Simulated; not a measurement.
A first try at energies of removing a hydrogen of CH4AsBS, SMILES B1SC[AsH]1, using the program, Python API.

`ch4asbs.xyz`
```text
8

B    -1.33160    0.18940   -0.63860
S    -0.40530    1.34070    0.57750
C     0.96070    0.23800    0.35350
As    0.19020   -1.18130   -0.58460
H    -2.07820    0.51490   -1.57450
H     1.39340   -0.08780    1.34340
H     1.80200    0.71090   -0.25880
H    -0.43910   -1.78190    0.72630
```

`bde_ch4asbs.py`
```python
'''Cost of removing each kind of hydrogen from CH4AsBS, fragments frozen.'''

import dft as az

config = {
    'basis': 'cc-pVDZ',
    'functional': 'PBE',
}


def energy(molecule, charge=0, unpaired=0):
    calc = (
        molecule
        .basis(gaussian=config['basis'])
        .functional(config['functional'])
    )
    if charge:
        calc = calc.charge(charge)
    if unpaired:
        calc = calc.spin('collinear', total=unpaired)
    return calc.run(threads=1).report['free_energy_ev']

def without(molecule, index):
    rest = az.Crystal.molecule()
    for i, site in enumerate(molecule.cartesian_sites):
        if i != index:
            rest = rest.atom(site.symbol, site.position_ang)
    return rest


def main() -> None:
    molecule = az.Crystal.molecule_from_extxyz('ch4asbs.xyz')

    whole = energy(molecule, 0)
    hydrogen = energy(az.Crystal.molecule().atom('H', (0, 0, 0)), 0, 1)
    print(f'E(molecule) = {whole:.5f} eV, E(H) = {hydrogen:.5f} eV')
    for index in [4, 6, 7]:
        radical = energy(without(molecule, index), 0, 1)
        print(f'H{index}: homolysis {23.060548 * (radical + hydrogen - whole):.1f} kcal/mol')
        anion = energy(without(molecule, index), -1)
        print(f'H{index}: loss of a proton {23.060548 * (anion - whole):.1f} kcal/mol')


if __name__ == '__main__':
    main()
```

```console
$ python bde_ch4asbs.py
Traceback (most recent call last):
  File "bde_ch4asbs.py", line 45, in <module>
    main()
    ~~~~^^
  File "bde_ch4asbs.py", line 34, in main
    whole = energy(molecule, 0)
  File "bde_ch4asbs.py", line 14, in energy
    .basis(gaussian=config['basis'])
     ^^^^^
AttributeError: 'Crystal' object has no attribute 'basis'
```

Why does it end like this?

The fault: settings are called on the crystal, without .calculation(). The change:

```diff
--- before
+++ after
@@ -12,3 +12,3 @@
     calc = (
-        molecule
+        molecule.calculation()
         .basis(gaussian=config['basis'])
```

The mended script runs so:

```console
$ python bde_ch4asbs.py
E(molecule) = -73437.25457 eV, E(H) = -13.56836 eV
H4: homolysis 98.6 kcal/mol
H4: loss of a proton 403.5 kcal/mol
H6: homolysis 100.8 kcal/mol
H6: loss of a proton 383.0 kcal/mol
H7: homolysis 68.9 kcal/mol
H7: loss of a proton 346.1 kcal/mol
```

Notes:
- Total energies depend on the basis set; only differences at equal settings carry meaning.
- The geometry is a force-field or estimated start, not a minimum of this method, and the basis set is short of its limit. All parts are taken at fixed geometry, without zero-point energy.
- Anions want diffuse functions, which this basis lacks.
- It ran for 27 s on 1 thread of Arm Neoverse V1, with other jobs on the host, peak memory 0.22 GiB.
